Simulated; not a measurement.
# HfNb: a trial structure relaxed, part 2 of 3

Aim: relax HfNb from this start, CuAu (L1_0) type (P4/mmm, No. 123), and see where it ends.

DFT PBE, scalar-relativistic, plane waves, PAW. The steps go on from the part before.

## Step 5: Reference for the rattle test

File input.yaml:

```yaml
crystal:
  lattice:
    - [0.0, -3.4187094227, 0.0]
    - [-6.8374188455, 0.0, 0.0]
    - [0.0, 0.0, -6.8439663268]
  atoms:
    - { symbol: Hf, position: [0.5, 0.75, 0.75] }
    - { symbol: Hf, position: [0.5, 0.75, 0.25] }
    - { symbol: Hf, position: [0.5, 0.25, 0.75] }
    - { symbol: Hf, position: [0.5, 0.25, 0.25] }
    - { symbol: Nb, position: [0.0, 1.0, 0.0] }
    - { symbol: Nb, position: [0.0, 1.0, 0.5] }
    - { symbol: Nb, position: [0.0, 0.5, 0.0] }
    - { symbol: Nb, position: [0.0, 0.5, 0.5] }
basis:
  ecutwfc: 420
kpoints:
  mp_grid: { grid: [8, 4, 4] }
hamiltonian:
  xc: pbe
scf:
  occupations: { method: gaussian, width: 0.1 }
output:
  forces: true
  stress: true
  eigenvalues: true
```

Run with:

```bash
$ dft run input.yaml --threads 1 --pin off --max-ram 2560MiB --backend cpu --events-out ev --progress --plain --runs-dir out
```

Output, cut to the lines that bear on the results:

```text
[...]
SCF converged after 7 iterations
Free energy (F): -81093.540099 eV
[...]
E sigma→0 (E₀):  -81093.500146 eV
Entropy (-TS):   -0.079907 eV (-9.988 meV/atom)
Fermi energy:    18.931766 eV
[...]
--- Forces (eV/Å), atoms counted from 1 ---
  atom   1  Hf     0.00000000     0.00000000    -0.00000000
  atom   2  Hf     0.00000000     0.00000000     0.00000000
  atom   3  Hf     0.00000000     0.00000000     0.00000000
[...]
  atom   5  Nb    -0.00000000     0.00000000     0.00000000
  atom   6  Nb    -0.00000000    -0.00000000    -0.00000000
  atom   7  Nb     0.00000000    -0.00000000    -0.00000000
  atom   8  Nb     0.00000000    -0.00000000     0.00000000
[...]
--- Stress (GPa, compression-positive) ---
        0.183313       0.000000       0.000000
       -0.000000       0.183312      -0.000000
        0.000000       0.000000       0.107159
  P = ⅓ Tr σ = 0.1579 GPa (1.579 kbar)
--- Band table (eV; the first three rows and the last of 45) ---
[...]
```

It took 44 s on 1 thread of Arm Neoverse V1, shared host; peak memory 0.72 GiB.

The cell is 4 times the relaxed one, so that distortions of longer period can show.

## Step 6: Rattled and relaxed without symmetry

Atoms are moved at random (σ = 0.15 Å a coordinate) and the cell is strained at random by about 1.5 %.

File input.yaml:

```yaml
crystal:
  lattice:
    - [0.0040332745, -3.426528854, -0.0459194897]
    - [-6.834353709, 0.0080665491, -0.0148712586]
    - [-0.0148854993, -0.0919269241, -6.7502533568]
  atoms:
    - { symbol: Hf, position: [0.5333218981, 0.7767843182, 0.7501645569] }
    - { symbol: Hf, position: [0.4481620487, 0.7742178889, 0.2191937702] }
    - { symbol: Hf, position: [0.5315604324, 0.262021981, 0.7544218238] }
    - { symbol: Hf, position: [0.5481658725, 0.2581392776, 0.2338750253] }
    - { symbol: Nb, position: [-0.0599736682, 0.9782845544, -0.0264764452] }
    - { symbol: Nb, position: [-0.0346880326, 0.9538199102, 0.5491534449] }
    - { symbol: Nb, position: [0.0040283815, 0.5026548041, 0.0219995196] }
    - { symbol: Nb, position: [0.0294230676, 0.4940772655, 0.4976683046] }
basis:
  ecutwfc: 420
kpoints:
  mp_grid: { grid: [8, 4, 4] }
hamiltonian:
  xc: pbe
scf:
  occupations: { method: gaussian, width: 0.1 }
output:
  forces: true
  stress: true
  eigenvalues: true
relax:
  adjacent_minimum: "off"
  f_tol: 0.015
  max_steps: 120
  cell: { stress_tol: 0.15 }
```

Run with:

```bash
$ dft run input.yaml --threads 1 --pin off --max-ram 2560MiB --backend cpu --events-out ev --progress --plain --runs-dir out
```

Output:

```text
Warning: RAYON_NUM_THREADS=1 ignored (pool sized by the plan → 1); use --threads N
[... 9 set-up lines as earlier in the session ...]
Crystal: 8 atoms, lattice volume = 158.048 Å³
Basis set: ecut = 420 eV, 3093 PW (Γ), exchange–correlation on 48×96×96 points (8 copies of the dense FFT grid, shifted against one another)
Bands: 94, of which v1, the nominal top of the filled ones, is band 78 counted from 1 (77 counted from 0)
Symmetry: 1 space group operations
Space group: P1 (ITA 1), of the structure as read, at distance tolerance 5.4e-5 Å
k-points: 68 of 128 (time reversal used)
[... 8 set-up lines as earlier in the session ...]
SCF iter   1: F=—  HF=-81091.095811 eV  |F-HF|=—  |Δ(HF+E_count)|=         —  Δρ=6.87e-3  dr2=2.65e-1  ethr=1.77e-3  ⟨swp⟩=4.6  Hψ=19492  notcnv=0  defer=50
preconditioner: auto → Kerker (q_TF=auto, 2.722 Å⁻¹)  [metal: Δε(μ)=0.004 eV  Ē_g=17.459 eV  σ=0.100 eV  W_gap=0.02  n_scr=50 (ndim 8)  ℏωp=34.9 eV  f_vac=0.000  D(μ)=11.61/eV (n_scr^D=118)]
SCF iter   2: F=—  HF=-81091.083730 eV  |F-HF|=—  |Δ(HF+E_count)|=   1.21e-2  Δρ=3.92e-3  dr2=8.48e-2  ethr=1.70e-4  ⟨swp⟩=1.0  Hψ=7412  notcnv=0  defer=50
SCF iter   3: F=—  HF=-81091.077342 eV  |F-HF|=—  |Δ(HF+E_count)|=   6.39e-3  Δρ=6.45e-4  dr2=7.64e-4  ethr=5.44e-5  ⟨swp⟩=2.0  Hψ=6864  notcnv=0  defer=50
SCF iter   4: F=—  HF=-81091.076955 eV  |F-HF|=—  |Δ(HF+E_count)|=   3.88e-4  Δρ=4.46e-4  dr2=2.71e-4  ethr=4.89e-7  ⟨swp⟩=2.5  Hψ=11283  notcnv=0  defer=50
SCF iter   5: F=—  HF=-81091.076884 eV  |F-HF|=—  |Δ(HF+E_count)|=   7.08e-5  Δρ=1.73e-4  dr2=4.48e-5  ethr=1.74e-7  ⟨swp⟩=2.4  Hψ=9829  notcnv=0  defer=50
SCF iter   6: F=—  HF=-81091.076881 eV  |F-HF|=—  |Δ(HF+E_count)|=   2.90e-6  Δρ=4.34e-5  dr2=3.20e-6  ethr=2.87e-8  ⟨swp⟩=2.0  Hψ=7105  notcnv=0  defer=50
SCF iter   7: F=—  HF=-81091.076881 eV  |F-HF|=—  |Δ(HF+E_count)|=   3.62e-7  Δρ=1.39e-5  dr2=3.53e-7  ethr=2.05e-9  ⟨swp⟩=2.0  Hψ=11126  notcnv=0  defer=50
SCF iter   8: F=-81091.076880 eV  HF=-81091.076880 eV  |F-HF|=5.52e-8  |Δ(HF+E_count)|=   4.22e-7  Δρ=6.70e-6  dr2=7.42e-8  ethr=6.41e-11  ⟨swp⟩=9.8  Hψ=29431  notcnv=0
SCF 1 converged in 8 iterations: F = -81091.076880 eV  dr2 = 7.42e-8
relax step   1: F+E_penalty+E_count = -81091.07688018 eV  Δ(F+E_penalty+E_count) = +0.000e0 eV  max|allowed force component| = 4.761e0 eV/Å  Δτ_max = 0.0000 Å  P = +8.126 GPa  Ω = 158.048 Å³  (8 SCF iters, dr2 threshold 1.00e-7 eV, accepted)
Crystal: 8 atoms, lattice volume = 161.417 Å³
Basis set: ecut = 420 eV, 3151 PW (Γ), exchange–correlation on 48×96×96 points (8 copies of the dense FFT grid, shifted against one another)
[... 2 set-up lines as earlier in the session ...]
SCF iter   1: F=—  HF=-81093.891853 eV  |F-HF|=—  |Δ(HF+E_count)|=         —  Δρ=3.22e-2  dr2=9.40e0  ethr=3.10e-3  ⟨swp⟩=7.3  Hψ=23849  notcnv=0  defer=32
preconditioner: auto → Kerker (q_TF=auto, 2.713 Å⁻¹)  [metal: Δε(μ)=0.004 eV  Ē_g=17.428 eV  σ=0.100 eV  W_gap=0.02  n_scr=54 (ndim 8)  ℏωp=34.6 eV  f_vac=0.000  D(μ)=12.69/eV (n_scr^D=140)]
SCF iter   2: F=—  HF=-81093.415192 eV  |F-HF|=—  |Δ(HF+E_count)|=   4.77e-1  Δρ=1.69e-2  dr2=2.45e0  ethr=3.10e-3  ⟨swp⟩=1.1  Hψ=7418  notcnv=0  defer=116
SCF iter   3: F=—  HF=-81093.235174 eV  |F-HF|=—  |Δ(HF+E_count)|=   1.80e-1  Δρ=3.16e-3  dr2=2.27e-2  ethr=1.57e-3  ⟨swp⟩=2.0  Hψ=7065  notcnv=0  defer=453
SCF iter   4: F=—  HF=-81093.233662 eV  |F-HF|=—  |Δ(HF+E_count)|=   1.51e-3  Δρ=2.07e-3  dr2=7.16e-3  ethr=1.46e-5  ⟨swp⟩=2.0  Hψ=11093  notcnv=0  defer=488
SCF iter   5: F=—  HF=-81093.227058 eV  |F-HF|=—  |Δ(HF+E_count)|=   6.60e-3  Δρ=5.51e-4  dr2=5.85e-4  ethr=4.59e-6  ⟨swp⟩=2.0  Hψ=11081  notcnv=0  defer=488
SCF iter   6: F=—  HF=-81093.227020 eV  |F-HF|=—  |Δ(HF+E_count)|=   3.77e-5  Δρ=1.62e-4  dr2=6.02e-5  ethr=3.75e-7  ⟨swp⟩=2.0  Hψ=11483  notcnv=0  defer=495
SCF iter   7: F=—  HF=-81093.227016 eV  |F-HF|=—  |Δ(HF+E_count)|=   3.89e-6  Δρ=3.57e-5  dr2=2.74e-6  ethr=3.86e-8  ⟨swp⟩=2.0  Hψ=10946  notcnv=0  defer=495
SCF iter   8: F=—  HF=-81093.227017 eV  |F-HF|=—  |Δ(HF+E_count)|=   2.15e-7  Δρ=1.42e-5  dr2=3.85e-7  ethr=5.13e-10  ⟨swp⟩=10.9  Hψ=33036  notcnv=0
SCF iter   9: F=-81093.227016 eV  HF=-81093.227016 eV  |F-HF|=1.10e-7  |Δ(HF+E_count)|=   4.88e-7  Δρ=7.23e-6  dr2=7.24e-8  ethr=2.47e-10  ⟨swp⟩=4.6  Hψ=22449  notcnv=0
SCF 2 converged in 9 iterations: F = -81093.227016 eV  dr2 = 7.24e-8
relax step   2: F+E_penalty+E_count = -81093.22701600 eV  Δ(F+E_penalty+E_count) = -2.150e0 eV  max|allowed force component| = 1.190e0 eV/Å  Δτ_max = 0.1918 Å  P = +0.019 GPa  Ω = 161.417 Å³  energy of the carried Pulay correction = -1.009e-3 eV  (9 SCF iters, dr2 threshold 8.00e-7 eV, accepted)
Crystal: 8 atoms, lattice volume = 159.391 Å³
Basis set: ecut = 420 eV, 3131 PW (Γ), exchange–correlation on 48×96×96 points (8 copies of the dense FFT grid, shifted against one another)
iter 1 solved again at ethr=4.48e-4 eV; its pass at ethr=3.10e-3 eV (dr2=6.98e-1 eV) is discarded
SCF iter   1: F=—  HF=-81093.567107 eV  |F-HF|=—  |Δ(HF+E_count)|=         —  Δρ=1.17e-2  dr2=6.98e-1  ethr=4.48e-4  ⟨swp⟩=1.6  Hψ=31591  notcnv=0
preconditioner: auto → Kerker (q_TF=auto, 2.719 Å⁻¹)  [metal: Δε(μ)=0.002 eV  Ē_g=17.425 eV  σ=0.100 eV  W_gap=0.01  n_scr=52 (ndim 8)  ℏωp=34.8 eV  f_vac=0.000  D(μ)=12.39/eV (n_scr^D=130)]
SCF iter   2: F=—  HF=-81093.519563 eV  |F-HF|=—  |Δ(HF+E_count)|=   4.75e-2  Δρ=7.00e-3  dr2=2.19e-1  ethr=4.47e-4  ⟨swp⟩=1.4  Hψ=6469  notcnv=0
SCF iter   3: F=—  HF=-81093.500238 eV  |F-HF|=—  |Δ(HF+E_count)|=   1.93e-2  Δρ=1.44e-3  dr2=4.07e-3  ethr=1.40e-4  ⟨swp⟩=2.0  Hψ=9659  notcnv=0
SCF iter   4: F=—  HF=-81093.495078 eV  |F-HF|=—  |Δ(HF+E_count)|=   5.16e-3  Δρ=9.83e-4  dr2=1.39e-3  ethr=2.61e-6  ⟨swp⟩=3.0  Hψ=14512  notcnv=0
SCF iter   5: F=—  HF=-81093.495126 eV  |F-HF|=—  |Δ(HF+E_count)|=   4.82e-5  Δρ=2.59e-4  dr2=7.57e-5  ethr=8.90e-7  ⟨swp⟩=2.0  Hψ=11660  notcnv=0
SCF iter   6: F=—  HF=-81093.495097 eV  |F-HF|=—  |Δ(HF+E_count)|=   2.90e-5  Δρ=7.23e-5  dr2=6.04e-6  ethr=4.85e-8  ⟨swp⟩=2.3  Hψ=11225  notcnv=0
SCF iter   7: F=—  HF=-81093.495098 eV  |F-HF|=—  |Δ(HF+E_count)|=   8.39e-7  Δρ=2.19e-5  dr2=7.22e-7  ethr=5.13e-10  ⟨swp⟩=9.2  Hψ=36999  notcnv=0
SCF iter   8: F=—  HF=-81093.495097 eV  |F-HF|=—  |Δ(HF+E_count)|=   7.22e-7  Δρ=1.60e-5  dr2=4.05e-7  ethr=4.63e-10  ⟨swp⟩=6.3  Hψ=26983  notcnv=0
SCF iter   9: F=-81093.495097 eV  HF=-81093.495097 eV  |F-HF|=1.42e-8  |Δ(HF+E_count)|=   6.79e-7  Δρ=4.13e-6  dr2=2.77e-8  ethr=2.60e-10  ⟨swp⟩=5.0  Hψ=23418  notcnv=0
SCF 3 converged in 9 iterations: F = -81093.495097 eV  dr2 = 2.77e-8
relax step   3: F+E_penalty+E_count = -81093.49509653 eV  Δ(F+E_penalty+E_count) = -2.681e-1 eV  max|allowed force component| = 6.680e-1 eV/Å  Δτ_max = 0.0986 Å  P = +1.601 GPa  Ω = 159.391 Å³  energy of the carried Pulay correction = -4.046e-4 eV  (9 SCF iters, dr2 threshold 8.00e-7 eV, accepted)
[... 13 lines left out ...]
relax step   4: F+E_penalty+E_count = -81093.69161101 eV  Δ(F+E_penalty+E_count) = -1.965e-1 eV  max|allowed force component| = 2.115e-1 eV/Å  Δτ_max = 0.1002 Å  P = +1.488 GPa  Ω = 160.219 Å³  energy of the carried Pulay correction = -6.524e-4 eV  (8 SCF iters, dr2 threshold 8.00e-7 eV, accepted)
Crystal: 8 atoms, lattice volume = 164.635 Å³
Basis set: ecut = 420 eV, 3195 PW (Γ), exchange–correlation on 48×96×96 points (8 copies of the dense FFT grid, shifted against one another)
iter 1 solved again at ethr=1.32e-4 eV; its pass at ethr=3.10e-3 eV (dr2=2.06e-1 eV) is discarded
SCF iter   1: F=—  HF=-81093.840165 eV  |F-HF|=—  |Δ(HF+E_count)|=         —  Δρ=9.11e-3  dr2=2.05e-1  ethr=1.32e-4  ⟨swp⟩=2.1  Hψ=34287  notcnv=0
preconditioner: auto → Kerker (q_TF=auto, 2.704 Å⁻¹)  [metal: Δε(μ)=0.007 eV  Ē_g=17.398 eV  σ=0.100 eV  W_gap=0.04  n_scr=60 (ndim 8)  ℏωp=34.2 eV  f_vac=0.000  D(μ)=9.45/eV (n_scr^D=90)]
SCF iter   2: F=—  HF=-81093.818006 eV  |F-HF|=—  |Δ(HF+E_count)|=   2.22e-2  Δρ=5.42e-3  dr2=7.56e-2  ethr=1.31e-4  ⟨swp⟩=1.5  Hψ=6547  notcnv=0
SCF iter   3: F=—  HF=-81093.807219 eV  |F-HF|=—  |Δ(HF+E_count)|=   1.08e-2  Δρ=8.24e-4  dr2=1.35e-3  ethr=4.85e-5  ⟨swp⟩=2.0  Hψ=9273  notcnv=0
SCF iter   4: F=—  HF=-81093.807454 eV  |F-HF|=—  |Δ(HF+E_count)|=   2.36e-4  Δρ=4.49e-4  dr2=3.25e-4  ethr=8.63e-7  ⟨swp⟩=2.3  Hψ=11977  notcnv=0
SCF iter   5: F=—  HF=-81093.807302 eV  |F-HF|=—  |Δ(HF+E_count)|=   1.52e-4  Δρ=1.76e-4  dr2=8.31e-5  ethr=2.08e-7  ⟨swp⟩=3.0  Hψ=12589  notcnv=0
SCF iter   6: F=—  HF=-81093.807286 eV  |F-HF|=—  |Δ(HF+E_count)|=   1.65e-5  Δρ=5.02e-5  dr2=4.09e-6  ethr=5.33e-8  ⟨swp⟩=2.0  Hψ=9628  notcnv=0
SCF iter   7: F=-81093.807286 eV  HF=-81093.807286 eV  |F-HF|=3.46e-7  |Δ(HF+E_count)|=   1.74e-7  Δρ=1.56e-5  dr2=2.91e-7  ethr=5.13e-10  ⟨swp⟩=8.4  Hψ=35374  notcnv=0
SCF 5 converged in 7 iterations: F = -81093.807286 eV  dr2 = 2.91e-7
relax step   5: F+E_penalty+E_count = -81093.80728565 eV  Δ(F+E_penalty+E_count) = -1.157e-1 eV  max|allowed force component| = 2.789e-1 eV/Å  Δτ_max = 0.0571 Å  P = -1.279 GPa  Ω = 164.635 Å³  energy of the carried Pulay correction = -1.953e-3 eV  (7 SCF iters, dr2 threshold 8.00e-7 eV, accepted)
Crystal: 8 atoms, lattice volume = 164.522 Å³
Basis set: ecut = 420 eV, 3199 PW (Γ), exchange–correlation on 48×96×96 points (8 copies of the dense FFT grid, shifted against one another)
iter 1 solved again at ethr=6.02e-6 eV; its pass at ethr=3.10e-3 eV (dr2=9.40e-3 eV) is discarded
SCF iter   1: F=—  HF=-81093.827862 eV  |F-HF|=—  |Δ(HF+E_count)|=         —  Δρ=1.80e-3  dr2=8.73e-3  ethr=6.02e-6  ⟨swp⟩=2.2  Hψ=29954  notcnv=0
preconditioner: auto → Kerker (q_TF=auto, 2.704 Å⁻¹)  [metal: Δε(μ)=0.002 eV  Ē_g=17.429 eV  σ=0.100 eV  W_gap=0.01  n_scr=60 (ndim 8)  ℏωp=34.3 eV  f_vac=0.000  D(μ)=8.52/eV (n_scr^D=78)]
SCF iter   2: F=—  HF=-81093.826928 eV  |F-HF|=—  |Δ(HF+E_count)|=   9.34e-4  Δρ=1.02e-3  dr2=2.80e-3  ethr=5.60e-6  ⟨swp⟩=1.6  Hψ=7493  notcnv=0
SCF iter   3: F=—  HF=-81093.826457 eV  |F-HF|=—  |Δ(HF+E_count)|=   4.71e-4  Δρ=1.72e-4  dr2=8.43e-5  ethr=1.79e-6  ⟨swp⟩=2.3  Hψ=11330  notcnv=0
SCF iter   4: F=—  HF=-81093.826534 eV  |F-HF|=—  |Δ(HF+E_count)|=   7.65e-5  Δρ=1.08e-4  dr2=2.13e-5  ethr=5.40e-8  ⟨swp⟩=2.0  Hψ=11753  notcnv=0
SCF iter   5: F=—  HF=-81093.826528 eV  |F-HF|=—  |Δ(HF+E_count)|=   5.40e-6  Δρ=3.05e-5  dr2=1.75e-6  ethr=1.36e-8  ⟨swp⟩=2.0  Hψ=9553  notcnv=0
Step cancelled. What follows is not a result of the run: it is the report of the last solve that finished, which converged after 7 SCF iterations.
Free energy (F): -81093.807286 eV
Harris-Foulkes:  -81093.807286 eV  (|F-HF|=3.46e-7)
Internal energy: -81093.759732 eV  (E = F + TS)
E sigma→0 (E₀):  -81093.783509 eV
Entropy (-TS):   -0.047553 eV (-5.944 meV/atom)
Fermi energy:    18.440093 eV
--- Per-component energies (eV) ---
  E_band       = -214.096777
  E_kinetic    = 3272.704319
  E_local      = -24611.079385  (includes V_loc(G=0)·N_el)
  E_nonlocal   = -4495.182351
  E_hartree    = 11139.500266
  E_xc         = -1901.259124
  E_vxc        = -1914.739922  (∫ρ·V_xc dr)
  E_paw        = -40005.966197  (= ΣΔE_a)
  E_vpaw       = 5255.180059  (= ΣTr[D̂ρ^β])
  E_aug_tail   = 0.000026  (compensation charges beyond the density's cutoff)
  E_ewald      = -24492.477286
  E_smearing   = -0.047553  (= −TS)
  E_closure    = 0.000000  (closes the sum)
  Σ components = -81093.807286   (vs F -81093.807286, Δ=0.00e0)
--- Forces (eV/Å), atoms counted from 1 ---
  atom   1  Hf    -0.06523071    -0.00109261    -0.03067866
  atom   2  Hf     0.07721124    -0.00105443     0.02628956
  atom   3  Hf     0.07414579     0.00073099     0.02533466
  atom   4  Hf    -0.06757203    -0.00218082    -0.02600344
  atom   5  Nb     0.06420110    -0.00236845     0.27452659
  atom   6  Nb    -0.06566716     0.00517063    -0.27786968
  atom   7  Nb    -0.06892023     0.00169306    -0.27054930
  atom   8  Nb     0.05184009    -0.00089997     0.27894480
  max |Σ_I F_I| component: 8.08e-6 eV/Å
--- Stress (GPa, compression-positive) ---
       -0.752314       0.046935       0.026523
        0.046935      -0.901427       0.444231
        0.026523       0.444230      -2.321552
  P = ⅓ Tr σ = -1.3251 GPa (-13.251 kbar)
--- Band table (eV; the first three rows and the last of 68) ---
  k-point 0: bands = ["-43.0658", "-43.0561", "-43.0533", "-43.0442", "-35.9346", "-35.9305", "-35.8651", "-35.8585", "-12.6098", "-12.3827", "-12.3750", "-12.2193", "-12.1649", "-12.1331", "-11.9705", "-11.9338", "-11.9296", "-11.9125", "-11.8796", "-11.8627", "-11.8513", "-11.7258", "-11.6766", "-11.6595", "-11.6470", "-11.6066", "-11.5916", "-11.5780", "-11.4800", "-11.4479", "-11.4208", "-11.3946", "6.9548", "6.9571", "6.9583", "6.9610", "6.9622", "6.9631", "6.9683", "6.9688", "6.9721", "6.9726", "6.9726", "6.9733", "6.9747", "6.9775", "6.9781", "6.9793", "6.9795", "6.9800", "6.9801", "6.9833", "6.9849", "6.9862", "6.9863", "6.9870", "6.9936", "6.9937", "6.9943", "6.9972", "11.8601", "14.7371", "15.0182", "15.1417", "15.2712", "15.3038", "15.5615", "15.5892", "16.0350", "17.0253", "17.3569", "17.4688", "17.6040", "17.8094", "18.4275", "18.6240", "18.6294", "18.8294", "18.9453", "19.3186", "19.6233", "19.7296", "19.7884", "20.1509", "20.1717", "20.1862", "20.2691", "20.3228", "20.4254", "20.9537", "21.2278", "21.5069", "21.6167", "21.8630"]
  k-point 1: bands = ["-43.0640", "-43.0553", "-43.0542", "-43.0459", "-35.9335", "-35.9306", "-35.8647", "-35.8600", "-12.5680", "-12.4056", "-12.3444", "-12.1803", "-12.1766", "-12.1371", "-12.0007", "-11.9760", "-11.9671", "-11.9642", "-11.8841", "-11.8586", "-11.8327", "-11.6729", "-11.6579", "-11.6515", "-11.6033", "-11.5895", "-11.5798", "-11.5472", "-11.4931", "-11.4716", "-11.4583", "-11.4388", "6.9546", "6.9577", "6.9585", "6.9628", "6.9653", "6.9683", "6.9691", "6.9694", "6.9707", "6.9728", "6.9733", "6.9739", "6.9759", "6.9769", "6.9777", "6.9783", "6.9787", "6.9791", "6.9809", "6.9832", "6.9841", "6.9858", "6.9864", "6.9868", "6.9871", "6.9907", "6.9942", "6.9956", "12.1871", "14.3207", "14.8642", "15.1333", "15.2243", "15.4883", "15.5561", "15.9495", "16.4747", "16.9926", "17.2325", "17.4539", "17.5223", "17.5624", "18.4095", "18.5300", "18.7366", "18.8110", "19.0528", "19.2895", "19.3630", "19.4378", "19.5701", "19.8863", "20.0224", "20.3023", "20.3208", "20.4508", "20.6137", "20.8331", "21.1661", "21.4897", "21.8190", "21.9473"]
  k-point 2: bands = ["-43.0597", "-43.0595", "-43.0504", "-43.0499", "-35.9317", "-35.9314", "-35.8630", "-35.8628", "-12.4757", "-12.4752", "-12.2664", "-12.2660", "-12.0799", "-12.0792", "-12.0618", "-12.0617", "-12.0304", "-12.0300", "-11.8754", "-11.8751", "-11.6624", "-11.6620", "-11.6581", "-11.6577", "-11.5851", "-11.5851", "-11.5299", "-11.5297", "-11.5214", "-11.5212", "-11.4886", "-11.4882", "6.9560", "6.9563", "6.9640", "6.9641", "6.9677", "6.9683", "6.9697", "6.9699", "6.9710", "6.9720", "6.9735", "6.9739", "6.9764", "6.9766", "6.9787", "6.9788", "6.9794", "6.9801", "6.9808", "6.9810", "6.9837", "6.9840", "6.9864", "6.9869", "6.9869", "6.9878", "6.9909", "6.9910", "13.0883", "13.0886", "15.1190", "15.1194", "15.3713", "15.3715", "16.1400", "16.1408", "16.5624", "16.5635", "17.7708", "17.7737", "17.7926", "17.7935", "17.9647", "17.9652", "17.9719", "17.9723", "19.2997", "19.3021", "19.3289", "19.3303", "19.4046", "19.4071", "20.4758", "20.4783", "20.9190", "20.9212", "21.2293", "21.2316", "21.3913", "21.3919", "21.4105", "21.4114"]
  k-point 67: bands = ["-43.0539", "-43.0534", "-43.0461", "-43.0453", "-35.9239", "-35.9228", "-35.8556", "-35.8545", "-12.4225", "-12.4059", "-12.2996", "-12.2953", "-12.2831", "-12.2757", "-12.1852", "-12.1771", "-12.0594", "-12.0342", "-11.8655", "-11.8643", "-11.8017", "-11.7990", "-11.7030", "-11.6961", "-11.6304", "-11.6276", "-11.5500", "-11.5327", "-11.4922", "-11.4919", "-11.4600", "-11.4563", "6.9607", "6.9608", "6.9655", "6.9657", "6.9675", "6.9682", "6.9687", "6.9692", "6.9717", "6.9721", "6.9752", "6.9753", "6.9775", "6.9777", "6.9789", "6.9792", "6.9817", "6.9818", "6.9818", "6.9821", "6.9837", "6.9842", "6.9852", "6.9855", "6.9877", "6.9885", "6.9889", "6.9894", "15.5727", "15.6146", "15.7725", "15.7940", "16.1622", "16.2064", "16.2226", "16.2492", "16.7794", "16.8689", "17.1109", "17.1513", "17.4461", "17.4520", "17.7392", "17.8189", "17.8562", "17.9107", "17.9244", "18.0327", "18.7921", "18.8172", "18.8916", "18.9282", "20.2548", "20.3154", "21.0531", "21.0598", "21.5971", "21.6175", "21.8486", "21.8985", "22.4787", "22.5595"]
End of that report.
Error: SIGTERM received: cancelled by the caller after 5 completed SCF iterations
```

It took 17 min on 1 thread of Arm Neoverse V1, shared host.

Time ran out before the run ended; nothing from it is used below.

(Part 2 of 3 ends here.)
